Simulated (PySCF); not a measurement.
**B3LYP/6-31G(d) (spherical functions) run of HBr (hydrogen bromide)**

Aim: the vertical singlet–triplet gap of HBr (hydrogen bromide) at B3LYP/6-31G* (spherical functions), from 2 runs. Input form: a Python script.

The results are computed with PySCF 2.14.0.

4 further runs of the same task are left out: 4 set aside as unsound or not needed. Runs told in other sessions of the task aren't counted.

**1. The system as given**

HBr: 2 atoms, total charge 0, spin state singlet. As SMILES, `Br`. Geometry: relaxed at GFN2-xTB.

Bond lengths: Br1–H2 1.401 Å.

**2. The energy at B3LYP/6-31G(d) (spherical functions)**

Contents of job.py:

```python
# Br
from pyscf import gto, dft

molecule = gto.M(
    atom='''
Br    -1.124198     0.406197    -0.568505
H      1.124198    -0.406197     0.568505
''',
    unit='bohr',
    max_memory=1860,
    charge=0,
    basis='6-31g*',
    verbose=3,
)

mf = dft.RKS(molecule, xc='b3lyp')
mf.conv_tol = 1e-10
mf.grids.level = 5
mf.kernel()
if not mf.converged:
    mf = mf.newton().run(mf.mo_coeff, mf.mo_occ)

etot = mf.e_tot
print('Final energy', etot)
```

On the command line:

```bash
$ OMP_NUM_THREADS=1 python job.py
```

Standard output:

```text
converged SCF energy = -2574.47266731672
Final energy -2574.4726673167197
```

Wall time 0.96 s (1 thread of AMD EPYC 9R45 (Zen 5), shared host); peak memory 0.21 GiB.

**3. The triplet, same level**

Contents of calc.py:

```python
from pyscf import gto, dft

mol = gto.M(
    atom=[
    ('Br', (-0.594900, 0.214950, -0.300840)),
    ('H', (0.594900, -0.214950, 0.300840)),
],
    basis='6-31g*',
    max_memory=1860,
    spin=2,
    charge=0,
    verbose=3,
)

mf = dft.UKS(mol)
mf.xc = 'b3lyp'
mf.conv_tol = 1e-10
mf.grids.level = 5
mf.kernel()
if not mf.converged:
    mf = mf.newton().run(mf.mo_coeff, mf.mo_occ)

etot = mf.e_tot
print('E(%s) = %.9f' % ('B3LYP', etot))
```

On the command line:

```bash
$ OMP_NUM_THREADS=1 python calc.py
```

Standard output:

```text
WARN: HOMO -0.0122553958105707 >= LUMO -0.334980004088258

WARN: HOMO -0.0730465133157301 >= LUMO -0.283365953594831

WARN: HOMO -0.0693381698899298 >= LUMO -0.262834566731296

WARN: HOMO -0.0710636171536896 >= LUMO -0.259326703451106

WARN: HOMO -0.0715053384671727 >= LUMO -0.260192503162261

WARN: HOMO -0.0714083080277952 >= LUMO -0.25993474229438

WARN: HOMO -0.0714239943305701 >= LUMO -0.259955293784687

WARN: HOMO -0.0714325645737954 >= LUMO -0.259959949103414

WARN: HOMO -0.0714307627703219 >= LUMO -0.259958617492647

WARN: HOMO -0.0714308067161058 >= LUMO -0.25995865804575

converged SCF energy = -2574.22546465105  <S^2> = 2.0021535  2S+1 = 3.0014353
E(B3LYP) = -2574.225464651
```

Wall time 1.5 s (1 thread of AMD EPYC 9R45 (Zen 5), shared host); peak memory 0.22 GiB.

**4. Results**

Level: B3LYP/6-31G* (spherical functions).

```
                                        quantity           value
                           singlet: total energy  -2574.47267 Eh
                          singlet: dipole moment          1.10 D
                            singlet: HOMO energy        -8.39 eV
                            singlet: LUMO energy         0.03 eV
                          singlet: HOMO–LUMO gap         8.42 eV
                           triplet: total energy  -2574.22546 Eh
                          triplet: dipole moment          0.54 D
     triplet: HOMO energy (highest over α and β)        -1.94 eV
                                   triplet: ⟨S²⟩           2.002
vertical energy of the triplet above the singlet        6.727 eV
```

At this shape the triplet lies 6.73 eV (155 kcal/mol) above the singlet.
